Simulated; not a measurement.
# MoSe: a scan of the volume

Aim, for MoSe: follow the energy without spin against volume.

Program: an electronic-structure code. Level of theory: DFT r2SCAN+U, scalar-relativistic, plane waves, PAW. These are calculated values, not measurements.

## Step 1: Starting point

It takes space group Pm-3m (No. 221, cubic). Conventional cell: a = 3.531 Å, b = 3.531 Å, c = 3.531 Å, α = 90.00°, β = 90.00°, γ = 90.00°. Mo (site symmetry m-3m) has 8 Se at 3.06 Å in its first shell of neighbours. Se (site symmetry m-3m) has 8 Mo at 3.06 Å in its first shell of neighbours.

Structure file:

```cif
data_structure
_symmetry_space_group_name_H-M 'P 1'
_symmetry_Int_Tables_number 1
_cell_length_a 3.5312
_cell_length_b 3.5312
_cell_length_c 3.5312
_cell_angle_alpha 90.000
_cell_angle_beta 90.000
_cell_angle_gamma 90.000
_cell_volume 44.03
loop_
_atom_site_label
_atom_site_type_symbol
_atom_site_fract_x
_atom_site_fract_y
_atom_site_fract_z
_atom_site_occupancy
Mo1 Mo 0.00000 0.00000 0.00000 1
Se1 Se 0.50000 0.50000 0.50000 1
```

It is the result of an earlier relaxation at this level (volume 22.02 Å³/atom; gap on the mesh: none (metal), site moments up to 3.8 μB).

The structure is invented: a known structure type filled with these elements, not a reported compound.

## Step 2: V/V0 = 0.8, start: no spin polarisation

Contents of input.yaml:

```yaml
crystal:
  lattice:
    - [3.2781016497, 0.0, 0.0]
    - [0.0, 3.2781016497, 0.0]
    - [0.0, 0.0, 3.2781016497]
  atoms:
    - { symbol: Mo, position: [0.0, 0.0, 0.0] }
    - { symbol: Se, position: [0.5, 0.5, 0.5] }
basis:
  ecutwfc: 500
kpoints:
  mp_grid: { grid: [12, 12, 12] }
hamiltonian:
  xc: r2scan
  hubbard: { sites: [{ species: Mo, l: d, u_eff: 4.38 }] }
scf:
  occupations: { method: gaussian, width: 0.1 }
output:
  forces: true
  stress: true
  eigenvalues: true
```

The run is started by

```console
$ dft run input.yaml --threads 1 --pin off --max-ram 2560MiB --backend cpu --events-out ev --progress --plain --runs-dir out
```

Log (excerpt; [...] marks lines left out):

```text
Warning: RAYON_NUM_THREADS=1 ignored (pool sized by the plan → 1); use --threads N
Mo: projections on atomic orbitals take those of the free atom [Ar 3d10] 4s2 4p6 4d5 5s1, of charge +0.00 (hamiltonian.pseudopotentials.projection_atoms); the dataset's partial waves leave at most 6.0e-6 of an orbital's norm unspanned inside its sphere
Se: projections on atomic orbitals take those of the free atom [Ar] 3d10 4s2 4p4, of charge +0.00 (hamiltonian.pseudopotentials.projection_atoms); the dataset's partial waves leave at most 2.3e-6 of an orbital's norm unspanned inside its sphere
[...]
Pseudopotentials: kind: paw
Pseudopotential: Mo, paw, valence charge 14, recommended cutoff 500 eV (meta_gga), Mo.paw
Pseudopotential: Se, paw, valence charge 16, recommended cutoff 500 eV (meta_gga), Se.paw
Functional definition: r2SCAN
[...]
Crystal: 2 atoms, lattice volume = 35.226 Å³
Basis set: ecut = 500 eV, 895 PW (Γ), exchange–correlation on 96×96×96 points (64 copies of the dense FFT grid, shifted against one another)
Bands: 19, of which v1, the nominal top of the filled ones, is band 15 counted from 1 (14 counted from 0)
Symmetry: 48 space group operations
Space group: Pm-3m (ITA 221), of the structure as read, at distance tolerance 3.3e-5 Å
k-points: 84 of 1728
[...]
SCF iter   1: F=—  HF=-10439.779583 eV  |F-HF|=—  |Δ(HF+E_count)|=         —  Δρ=4.28e-2  dr2=7.09e-1  dr2_τ=3.90e-2  ethr=2.36e-3  ⟨swp⟩=1.0  Hψ=8920  notcnv=0
[...]
iteration 31: the SCF's residuals had fallen too slowly under its mixing. It goes on by minimising its free energy, and can end on another state than longer mixing would; under `scf.algorithm: density_mixing` no SCF does so, but by `scf.convergence.dm_fallback`
[...]
SCF iter  36: F=-10440.664039 eV  HF=-10440.664039 eV  |F-HF|=5.90e-9  |Δ(HF+E_count)|=  1.82e-12  Δρ=6.22e-6  dr2=1.05e-8  dr2_τ=2.28e-9  ethr=3.49e-11  ⟨swp⟩=2.0  Hψ=6300  notcnv=0
[...]
SCF converged after 36 iterations
Free energy (F): -10440.664039 eV
[...]
E sigma→0 (E₀):  -10440.664039 eV
Fermi energy:    16.679672 eV
[...]
--- Forces (eV/Å), atoms counted from 1 ---
  atom   1  Mo     0.00000000     0.00000000     0.00000000
  atom   2  Se    -0.00000000    -0.00000000     0.00000000
[...]
--- Stress (GPa, compression-positive) ---
        6.341538       0.000000       0.000000
        0.000000       6.341538       0.000000
        0.000000       0.000000       6.341538
  P = ⅓ Tr σ = 6.3415 GPa (63.415 kbar)
--- Band table (eV; the first three rows and the last of 84) ---
  k-point 0: bands = ["-46.6125", "-32.4854", "-32.4854", "-32.4852", "-32.4852", "-32.4852", "-19.8958", "-19.8958", "-19.8958", "0.3912", "11.2751", "11.2751", "14.7122", "14.7122", "14.7122", "18.5117", "18.5117", "18.5117", "19.3191"]
[...]
Occupation matrices written to <dir>
```

Wall time 33 s (1 thread of AMD EPYC 7R43 (Zen 3), shared host); peak memory 0.57 GiB.

Result: -5220.3320 eV/atom at zero smearing, pressure 6.34 GPa and a gap of 0.86 eV on the mesh.

## Step 3: V/V0 = 0.86, start: no spin polarisation

Edit input.yaml of step 2 so:

```diff
@@ -2,5 +2,5 @@
   lattice:
-    - [3.2781016497, 0.0, 0.0]
-    - [0.0, 3.2781016497, 0.0]
-    - [0.0, 0.0, 3.2781016497]
+    - [3.3580866981, 0.0, 0.0]
+    - [0.0, 3.3580866981, 0.0]
+    - [0.0, 0.0, 3.3580866981]
   atoms:
```

The run is started by

```console
$ dft run input.yaml --threads 1 --pin off --max-ram 2560MiB --backend cpu --events-out ev --progress --plain --runs-dir out
```

Log:

```text
Warning: RAYON_NUM_THREADS=1 ignored (pool sized by the plan → 1); use --threads N
Mo: projections on atomic orbitals take those of the free atom [Ar 3d10] 4s2 4p6 4d5 5s1, of charge +0.00 (hamiltonian.pseudopotentials.projection_atoms); the dataset's partial waves leave at most 6.0e-6 of an orbital's norm unspanned inside its sphere
Se: projections on atomic orbitals take those of the free atom [Ar] 3d10 4s2 4p4, of charge +0.00 (hamiltonian.pseudopotentials.projection_atoms); the dataset's partial waves leave at most 2.3e-6 of an orbital's norm unspanned inside its sphere
Engine: dft, x86_64-unknown-linux-gnu
Pseudopotentials: kind: paw
Pseudopotential: Mo, paw, valence charge 14, recommended cutoff 500 eV (meta_gga), Mo.paw
Pseudopotential: Se, paw, valence charge 16, recommended cutoff 500 eV (meta_gga), Se.paw
Functional definition: r2SCAN
  parameter k0 = 0.174
  parameter k1 = 0.065
  parameter a1 = 4.9479
  exchange = r2scan_x(k0 = k0, k1 = k1, a1 = a1)
  correlation = r2scan_c
Crystal: 2 atoms, lattice volume = 37.868 Å³
Basis set: ecut = 500 eV, 949 PW (Γ), exchange–correlation on 100×100×100 points (64 copies of the dense FFT grid, shifted against one another)
Bands: 19, of which v1, the nominal top of the filled ones, is band 15 counted from 1 (14 counted from 0)
Symmetry: 48 space group operations
Space group: Pm-3m (ITA 221), of the structure as read, at distance tolerance 3.4e-5 Å
k-points: 84 of 1728
Non-local potential: Mo, projectors of the file, l = 0: 3, l = 1: 2, l = 2: 2, l = 3: 1
Non-local potential: Se, projectors of the file, l = 0: 2, l = 1: 2, l = 2: 3, l = 3: 1
PAW form: soft (Blöchl's): semilocal exchange-correlation on the pseudo side does not see the compensation charge
PAW frozen core: Mo, regenerated for the run's functional (the file was generated under x = pbe(κ = 0.804, μ = 0.2195149727645171), c = pbe(β = 0.06672455060314922))
PAW frozen core: Se, regenerated for the run's functional (the file was generated under x = pbe(κ = 0.804, μ = 0.2195149727645171), c = pbe(β = 0.06672455060314922))
PAW one-centre angular grid: Mo, 590 points (default); XC on 160 Gauss nodes
PAW one-centre angular grid: Se, 590 points (default); XC on 160 Gauss nodes
Initial density: superposition of atomic densities (chi_scale 0.1, normalization cell, long waves kept (reshape's long-wave potential 0.00 eV rms))
Initial wavefunctions: pseudopotential atomic-orbital guess
Functional: x = r2scan, c = r2scan; τ floored in thin density (d = 2e-4 eV/Å³)
iter 1 solved again at ethr=2.63e-3 eV; its pass at ethr=3.10e-3 eV (dr2=7.88e-1 eV) is discarded
SCF iter   1: F=—  HF=-10439.438983 eV  |F-HF|=—  |Δ(HF+E_count)|=         —  Δρ=4.20e-2  dr2=7.88e-1  dr2_τ=4.71e-2  ethr=2.63e-3  ⟨swp⟩=1.0  Hψ=8762  notcnv=0
preconditioner: auto → none  [metal: Δε(μ)=0.026 eV  Ē_g=7.554 eV  σ=0.100 eV  W_gap=0.14  n_scr=6 (ndim 8)  ℏωp=20.9 eV  f_vac=0.000  D(μ)=2.33/eV (n_scr^D=26)  sad-step TF]
SCF iter   2: F=—  HF=-10439.461744 eV  |F-HF|=—  |Δ(HF+E_count)|=   2.28e-2  Δρ=2.55e-2  dr2=2.05e-1  dr2_τ=1.48e-2  ethr=2.63e-3  ⟨swp⟩=2.1  Hψ=2155  notcnv=0
SCF iter   3: F=—  HF=-10439.736625 eV  |F-HF|=—  |Δ(HF+E_count)|=   2.75e-1  Δρ=2.43e-2  dr2=2.36e-1  dr2_τ=1.86e-2  ethr=6.83e-4  ⟨swp⟩=2.3  Hψ=2914  notcnv=0  defer=6
SCF iter   4: F=—  HF=-10439.975232 eV  |F-HF|=—  |Δ(HF+E_count)|=   2.39e-1  Δρ=2.93e-2  dr2=9.59e-2  dr2_τ=1.17e-2  ethr=6.83e-4  ⟨swp⟩=2.2  Hψ=2463  notcnv=0  defer=8
SCF iter   5: F=—  HF=-10439.845136 eV  |F-HF|=—  |Δ(HF+E_count)|=   1.30e-1  Δρ=2.29e-2  dr2=5.22e-2  dr2_τ=6.85e-3  ethr=3.20e-4  ⟨swp⟩=1.1  Hψ=2222  notcnv=0  defer=3
SCF iter   6: F=—  HF=-10439.654083 eV  |F-HF|=—  |Δ(HF+E_count)|=   1.91e-1  Δρ=1.87e-2  dr2=4.62e-2  dr2_τ=4.37e-3  ethr=1.74e-4  ⟨swp⟩=2.0  Hψ=2464  notcnv=0  defer=1
SCF iter   7: F=—  HF=-10439.451334 eV  |F-HF|=—  |Δ(HF+E_count)|=   2.03e-1  Δρ=1.72e-2  dr2=4.11e-2  dr2_τ=5.99e-3  ethr=1.54e-4  ⟨swp⟩=2.9  Hψ=3142  notcnv=0  defer=5
SCF iter   8: F=—  HF=-10439.309505 eV  |F-HF|=—  |Δ(HF+E_count)|=   1.42e-1  Δρ=1.97e-2  dr2=4.86e-2  dr2_τ=7.74e-3  ethr=1.37e-4  ⟨swp⟩=1.7  Hψ=1803  notcnv=0  defer=5
SCF iter   9: F=—  HF=-10439.465285 eV  |F-HF|=—  |Δ(HF+E_count)|=   1.56e-1  Δρ=1.67e-2  dr2=3.42e-2  dr2_τ=5.70e-3  ethr=1.37e-4  ⟨swp⟩=1.2  Hψ=2171  notcnv=0  defer=4
SCF iter  10: F=—  HF=-10439.620118 eV  |F-HF|=—  |Δ(HF+E_count)|=   1.55e-1  Δρ=1.73e-2  dr2=3.25e-2  dr2_τ=5.70e-3  ethr=1.14e-4  ⟨swp⟩=1.8  Hψ=1866  notcnv=0  defer=4
SCF iter  11: F=—  HF=-10439.236892 eV  |F-HF|=—  |Δ(HF+E_count)|=   3.83e-1  Δρ=1.91e-2  dr2=3.87e-2  dr2_τ=6.61e-3  ethr=1.08e-4  ⟨swp⟩=2.0  Hψ=3740  notcnv=0  defer=6
SCF iter  12: F=—  HF=-10439.376699 eV  |F-HF|=—  |Δ(HF+E_count)|=   1.40e-1  Δρ=1.77e-2  dr2=2.99e-2  dr2_τ=5.28e-3  ethr=1.08e-4  ⟨swp⟩=1.2  Hψ=2148  notcnv=0  defer=6
SCF iter  13: F=—  HF=-10439.516236 eV  |F-HF|=—  |Δ(HF+E_count)|=   1.40e-1  Δρ=1.61e-2  dr2=2.97e-2  dr2_τ=5.03e-3  ethr=9.97e-5  ⟨swp⟩=2.0  Hψ=2003  notcnv=0  defer=5
SCF iter  14: F=—  HF=-10439.827317 eV  |F-HF|=—  |Δ(HF+E_count)|=   3.11e-1  Δρ=2.25e-2  dr2=5.16e-2  dr2_τ=8.90e-3  ethr=9.90e-5  ⟨swp⟩=2.0  Hψ=3221  notcnv=0  defer=9
SCF iter  15: F=—  HF=-10439.412168 eV  |F-HF|=—  |Δ(HF+E_count)|=   4.15e-1  Δρ=1.70e-2  dr2=3.31e-2  dr2_τ=5.58e-3  ethr=9.90e-5  ⟨swp⟩=2.0  Hψ=3351  notcnv=0  defer=9
SCF iter  16: F=—  HF=-10438.762268 eV  |F-HF|=—  |Δ(HF+E_count)|=   6.50e-1  Δρ=2.55e-2  dr2=9.37e-2  dr2_τ=1.38e-2  ethr=9.90e-5  ⟨swp⟩=2.0  Hψ=3784  notcnv=0  defer=11
SCF iter  17: F=—  HF=-10439.178104 eV  |F-HF|=—  |Δ(HF+E_count)|=   4.16e-1  Δρ=2.25e-2  dr2=8.71e-2  dr2_τ=1.18e-2  ethr=9.90e-5  ⟨swp⟩=2.2  Hψ=3445  notcnv=0  defer=9
SCF iter  18: F=—  HF=-10439.374142 eV  |F-HF|=—  |Δ(HF+E_count)|=   1.96e-1  Δρ=2.40e-2  dr2=1.10e-1  dr2_τ=1.40e-2  ethr=9.90e-5  ⟨swp⟩=2.4  Hψ=3057  notcnv=0  defer=11
SCF iter  19: F=—  HF=-10438.556745 eV  |F-HF|=—  |Δ(HF+E_count)|=   8.17e-1  Δρ=3.13e-2  dr2=2.48e-1  dr2_τ=2.74e-2  ethr=9.90e-5  ⟨swp⟩=2.5  Hψ=3489  notcnv=0  defer=9
SCF iter  20: F=—  HF=-10438.962469 eV  |F-HF|=—  |Δ(HF+E_count)|=   4.06e-1  Δρ=2.20e-2  dr2=7.11e-2  dr2_τ=1.09e-2  ethr=9.90e-5  ⟨swp⟩=2.0  Hψ=3816  notcnv=0  defer=8
SCF iter  21: F=-10439.305130 eV  HF=-10439.314540 eV  |F-HF|=9.41e-3  |Δ(HF+E_count)|=   3.52e-1  Δρ=2.86e-2  dr2=2.10e-1  dr2_τ=2.35e-2  ethr=9.90e-5  ⟨swp⟩=2.0  Hψ=3713  notcnv=0  defer=8
SCF iter  22: F=-10439.781212 eV  HF=-10439.680546 eV  |F-HF|=1.01e-1  |Δ(HF+E_count)|=   3.66e-1  Δρ=1.72e-2  dr2=3.05e-2  dr2_τ=5.47e-3  ethr=9.90e-5  ⟨swp⟩=2.0  Hψ=4056  notcnv=0  defer=15
SCF iter  23: F=-10440.643207 eV  HF=-10440.716210 eV  |F-HF|=7.30e-2  |Δ(HF+E_count)|=    1.04e0  Δρ=1.94e-2  dr2=1.52e-1  dr2_τ=1.43e-2  ethr=9.90e-5  ⟨swp⟩=2.2  Hψ=4036  notcnv=0  defer=8
SCF iter  24: F=-10440.633908 eV  HF=-10440.096925 eV  |F-HF|=5.37e-1  |Δ(HF+E_count)|=   6.19e-1  Δρ=4.03e-2  dr2=1.60e-1  dr2_τ=2.52e-2  ethr=9.90e-5  ⟨swp⟩=2.1  Hψ=4176  notcnv=0  recentre
SCF iter  25: F=-10440.330460 eV  HF=-10440.055637 eV  |F-HF|=2.75e-1  |Δ(HF+E_count)|=   4.13e-2  Δρ=3.04e-2  dr2=9.42e-2  dr2_τ=1.58e-2  ethr=9.90e-5  ⟨swp⟩=2.3  Hψ=3960  notcnv=0
SCF iter  26: F=-10439.803440 eV  HF=-10439.694659 eV  |F-HF|=1.09e-1  |Δ(HF+E_count)|=   3.61e-1  Δρ=1.68e-2  dr2=3.65e-2  dr2_τ=4.87e-3  ethr=9.90e-5  ⟨swp⟩=2.0  Hψ=3696  notcnv=0
SCF iter  27: F=-10440.197137 eV  HF=-10439.954311 eV  |F-HF|=2.43e-1  |Δ(HF+E_count)|=   2.60e-1  Δρ=2.66e-2  dr2=6.98e-2  dr2_τ=1.16e-2  ethr=9.90e-5  ⟨swp⟩=2.0  Hψ=3046  notcnv=0  defer=1
SCF iter  28: F=-10440.591963 eV  HF=-10440.365961 eV  |F-HF|=2.26e-1  |Δ(HF+E_count)|=   4.12e-1  Δρ=2.75e-2  dr2=8.44e-2  dr2_τ=1.35e-2  ethr=9.90e-5  ⟨swp⟩=2.6  Hψ=3726  notcnv=0  defer=1
SCF iter  29: F=-10440.602462 eV  HF=-10440.365057 eV  |F-HF|=2.37e-1  |Δ(HF+E_count)|=   9.05e-4  Δρ=2.66e-2  dr2=7.08e-2  dr2_τ=1.14e-2  ethr=9.90e-5  ⟨swp⟩=1.0  Hψ=2009  notcnv=0
SCF iter  30: F=-10440.646681 eV  HF=-10440.489049 eV  |F-HF|=1.58e-1  |Δ(HF+E_count)|=   1.24e-1  Δρ=2.16e-2  dr2=4.76e-2  dr2_τ=7.78e-3  ethr=9.90e-5  ⟨swp⟩=1.1  Hψ=1940  notcnv=0
SCF iter  31: F=-10440.692696 eV  HF=-10440.654162 eV  |F-HF|=3.85e-2  |Δ(HF+E_count)|=   1.65e-1  Δρ=1.06e-2  dr2=1.19e-2  dr2_τ=1.94e-3  ethr=3.33e-6  ⟨swp⟩=3.6  Hψ=8706  notcnv=0
Mixer restart at iter 31: flushing history
iteration 31: the SCF's residuals had fallen too slowly under its mixing. It goes on by minimising its free energy, and can end on another state than longer mixing would; under `scf.algorithm: density_mixing` no SCF does so, but by `scf.convergence.dm_fallback`
SCF iter  32: F=—  HF=-10440.703720 eV  |F-HF|=—  |Δ(HF+E_count)|=   4.96e-2  Δρ=8.38e-4  dr2=2.86e-4  dr2_τ=2.05e-5  ethr=3.33e-6  ⟨swp⟩=3.0  Hψ=12053  notcnv=0
SCF iter  33: F=—  HF=-10440.703592 eV  |F-HF|=—  |Δ(HF+E_count)|=   1.28e-4  Δρ=1.52e-4  dr2=7.42e-6  dr2_τ=1.66e-6  ethr=9.54e-7  ⟨swp⟩=2.0  Hψ=7711  notcnv=0
SCF iter  34: F=—  HF=-10440.703591 eV  |F-HF|=—  |Δ(HF+E_count)|=   1.46e-6  Δρ=1.45e-5  dr2=1.36e-7  dr2_τ=1.03e-8  ethr=2.47e-8  ⟨swp⟩=1.0  Hψ=3789  notcnv=0
SCF iter  35: F=-10440.703591 eV  HF=-10440.703591 eV  |F-HF|=3.78e-9  |Δ(HF+E_count)|=   1.70e-8  Δρ=2.04e-6  dr2=1.66e-9  dr2_τ=1.48e-10  ethr=3.33e-10  ⟨swp⟩=3.0  Hψ=5659  notcnv=0
SCF iter  36: F=-10440.703591 eV  HF=-10440.703591 eV  |F-HF|=3.78e-9  |Δ(HF+E_count)|=  3.64e-12  Δρ=2.04e-6  dr2=1.66e-9  dr2_τ=1.48e-10  ethr=5.52e-12  ⟨swp⟩=2.0  Hψ=6018  notcnv=0
SCF 1 converged in 36 iterations: F = -10440.703591 eV  dr2 = 1.66e-9
SCF converged after 36 iterations
Free energy (F): -10440.703591 eV
Harris-Foulkes:  -10440.703591 eV  (|F-HF|=3.78e-9)
Internal energy: -10440.703591 eV  (E = F + TS)
E sigma→0 (E₀):  -10440.703591 eV
Fermi energy:    15.224379 eV
--- Per-component energies (eV) ---
  E_band       = -445.618994
  E_kinetic    = 559.117226
  E_local      = -2951.106414  (includes V_loc(G=0)·N_el)
  E_nonlocal   = -449.075326
  E_hartree    = 1338.803018
  E_xc         = -275.490712
  E_vxc        = -357.938524  (∫ρ·V_xc dr)
  E_hubbard    = 2.296419  (on-site DFT+U / exact-exchange correction)
  E_vhub       = -6.403751  (the Hubbard potential's part of the band-sum identity)
  E_paw        = -5143.360073  (= ΣΔE_a)
  E_vpaw       = 61.324160  (= ΣTr[D̂ρ^β])
  E_aug_tail   = -0.000206  (compensation charges beyond the density's cutoff)
  E_vtau       = 20.855652  (kinetic-family band-sum trace: ∫τ·v_τ [+ j·A + Jᵃ·Aᵃ] dr)
  E_ewald      = -3519.901548
  E_core_change = -1.985974  (= ΣΔE_core)
  E_smearing   = -0.000000  (= −TS)
  E_closure    = 0.000000  (closes the sum)
  Σ components = -10440.703591   (vs F -10440.703591, Δ=0.00e0)
--- Forces (eV/Å), atoms counted from 1 ---
  atom   1  Mo     0.00000000    -0.00000000    -0.00000000
  atom   2  Se    -0.00000000     0.00000000     0.00000000
  max |Σ_I F_I| component: 1.13e-29 eV/Å
--- Stress (GPa, compression-positive) ---
       -1.106576       0.000000       0.000000
       -0.000000      -1.106576       0.000000
        0.000000       0.000000      -1.106576
  P = ⅓ Tr σ = -1.1066 GPa (-11.066 kbar)
--- Band table (eV; the first three rows and the last of 84) ---
  k-point 0: bands = ["-48.1499", "-33.7229", "-33.7229", "-33.7229", "-33.7225", "-33.7225", "-21.4320", "-21.4320", "-21.4320", "-0.4891", "10.0790", "10.0790", "13.3606", "13.3606", "13.3606", "17.0723", "17.0723", "17.0723", "17.2578"]
  k-point 1: bands = ["-48.1493", "-33.7230", "-33.7230", "-33.7229", "-33.7225", "-33.7223", "-21.4425", "-21.4311", "-21.4311", "-0.4220", "10.0064", "10.1148", "13.0552", "13.3040", "13.3040", "17.0868", "17.1812", "17.1812", "17.7273"]
  k-point 2: bands = ["-48.1482", "-33.7232", "-33.7232", "-33.7229", "-33.7224", "-33.7215", "-21.4708", "-21.4287", "-21.4287", "-0.2298", "9.6225", "10.2154", "12.7559", "13.1577", "13.1577", "17.1270", "17.4872", "17.4872", "18.6326"]
  k-point 83: bands = ["-48.1223", "-33.7251", "-33.7251", "-33.7251", "-33.7164", "-33.7164", "-21.5401", "-21.5401", "-21.5401", "2.3993", "9.3850", "9.3850", "9.3850", "14.3784", "14.3784", "18.0726", "18.0726", "18.0726", "19.4926"]
Occupation matrices written to <dir>
```

Wall time 38 s (1 thread of AMD EPYC 7R43 (Zen 3), shared host); peak memory 0.58 GiB.

This run gives -5220.3518 eV/atom at zero smearing, pressure -1.11 GPa and a gap of 1.13 eV on the mesh.

## Step 4: V/V0 = 0.92, start: no spin polarisation

Edit input.yaml of step 3 so:

```diff
@@ -2,5 +2,5 @@
   lattice:
-    - [3.3580866981, 0.0, 0.0]
-    - [0.0, 3.3580866981, 0.0]
-    - [0.0, 0.0, 3.3580866981]
+    - [3.4344328526, 0.0, 0.0]
+    - [0.0, 3.4344328526, 0.0]
+    - [0.0, 0.0, 3.4344328526]
   atoms:
```

The run is started by

```console
$ dft run input.yaml --threads 1 --pin off --max-ram 2560MiB --backend cpu --events-out ev --progress --plain --runs-dir out
```

Log (excerpt; [...] marks lines left out):

```text
Warning: RAYON_NUM_THREADS=1 ignored (pool sized by the plan → 1); use --threads N
Mo: projections on atomic orbitals take those of the free atom [Ar 3d10] 4s2 4p6 4d5 5s1, of charge +0.00 (hamiltonian.pseudopotentials.projection_atoms); the dataset's partial waves leave at most 6.0e-6 of an orbital's norm unspanned inside its sphere
Se: projections on atomic orbitals take those of the free atom [Ar] 3d10 4s2 4p4, of charge +0.00 (hamiltonian.pseudopotentials.projection_atoms); the dataset's partial waves leave at most 2.3e-6 of an orbital's norm unspanned inside its sphere
[...]
Pseudopotentials: kind: paw
Pseudopotential: Mo, paw, valence charge 14, recommended cutoff 500 eV (meta_gga), Mo.paw
Pseudopotential: Se, paw, valence charge 16, recommended cutoff 500 eV (meta_gga), Se.paw
Functional definition: r2SCAN
[...]
Crystal: 2 atoms, lattice volume = 40.510 Å³
[...]
SCF iter  15: F=-10440.639903 eV  HF=-10440.639903 eV  |F-HF|=3.25e-9  |Δ(HF+E_count)|=   1.83e-7  Δρ=5.28e-6  dr2=5.19e-9  dr2_τ=5.25e-10  ethr=3.33e-10  ⟨swp⟩=5.0  Hψ=6326  notcnv=0
[...]
SCF converged after 15 iterations
Free energy (F): -10440.639903 eV
[...]
E sigma→0 (E₀):  -10440.639903 eV
Fermi energy:    14.007634 eV
[...]
--- Forces (eV/Å), atoms counted from 1 ---
  atom   1  Mo    -0.00000000    -0.00000000     0.00000000
  atom   2  Se     0.00000000     0.00000000     0.00000000
[...]
--- Stress (GPa, compression-positive) ---
       -6.301711       0.000000       0.000000
       -0.000000      -6.301711      -0.000000
       -0.000000      -0.000000      -6.301711
  P = ⅓ Tr σ = -6.3017 GPa (-63.017 kbar)
--- Band table (eV; the first three rows and the last of 84) ---
  k-point 0: bands = ["-49.5117", "-34.8141", "-34.8141", "-34.8141", "-34.8134", "-34.8134", "-22.7916", "-22.7916", "-22.7916", "-1.2644", "9.0196", "9.0196", "12.1864", "12.1864", "12.1864", "15.4863", "15.7909", "15.7909", "15.7909"]
[...]
Occupation matrices written to <dir>
```

Wall time 11 s (1 thread of AMD EPYC 7R43 (Zen 3), shared host); peak memory 0.55 GiB.

This run gives -5220.3200 eV/atom at zero smearing, pressure -6.30 GPa and a gap of 1.23 eV on the mesh.

## Step 5: V/V0 = 0.96, start: no spin polarisation

Edit input.yaml of step 4 so:

```diff
@@ -2,5 +2,5 @@
   lattice:
-    - [3.4344328526, 0.0, 0.0]
-    - [0.0, 3.4344328526, 0.0]
-    - [0.0, 0.0, 3.4344328526]
+    - [3.4835028087, 0.0, 0.0]
+    - [0.0, 3.4835028087, 0.0]
+    - [0.0, 0.0, 3.4835028087]
   atoms:
```

The run is started by

```console
$ dft run input.yaml --threads 1 --pin off --max-ram 2560MiB --backend cpu --events-out ev --progress --plain --runs-dir out
```

Log (excerpt; [...] marks lines left out):

```text
[...]
The result is that of the SCF that stage 1 started: 2.5 eV lower in free energy than the state whose close was followed first; 27 iterations were spent on what was left
SCF converged after 7 iterations
Free energy (F): -10440.556115 eV
[...]
E sigma→0 (E₀):  -10440.556115 eV
Fermi energy:    13.275408 eV
[...]
--- Forces (eV/Å), atoms counted from 1 ---
  atom   1  Mo    -0.00000000     0.00000000    -0.00000000
  atom   2  Se     0.00000000     0.00000000     0.00000000
[...]
--- Stress (GPa, compression-positive) ---
       -8.835440       0.000000       0.000000
       -0.000000      -8.835440       0.000000
        0.000000       0.000000      -8.835440
  P = ⅓ Tr σ = -8.8354 GPa (-88.354 kbar)
--- Band table (eV; the first three rows and the last of 84) ---
  k-point 0: bands = ["-50.3358", "-35.4709", "-35.4709", "-35.4709", "-35.4701", "-35.4701", "-23.6140", "-23.6140", "-23.6140", "-1.7327", "8.3761", "8.3761", "11.4859", "11.4859", "11.4859", "14.4393", "15.0130", "15.0130", "15.0130"]
[...]
Occupation matrices written to <dir>
```

It took 38 s on 1 thread of AMD EPYC 7R43 (Zen 3), shared host; peak memory 0.57 GiB.

Read-out: -5220.2781 eV/atom at zero smearing, pressure -8.84 GPa and a gap of 1.28 eV on the mesh.

(Part 1 of 2 ends here.)
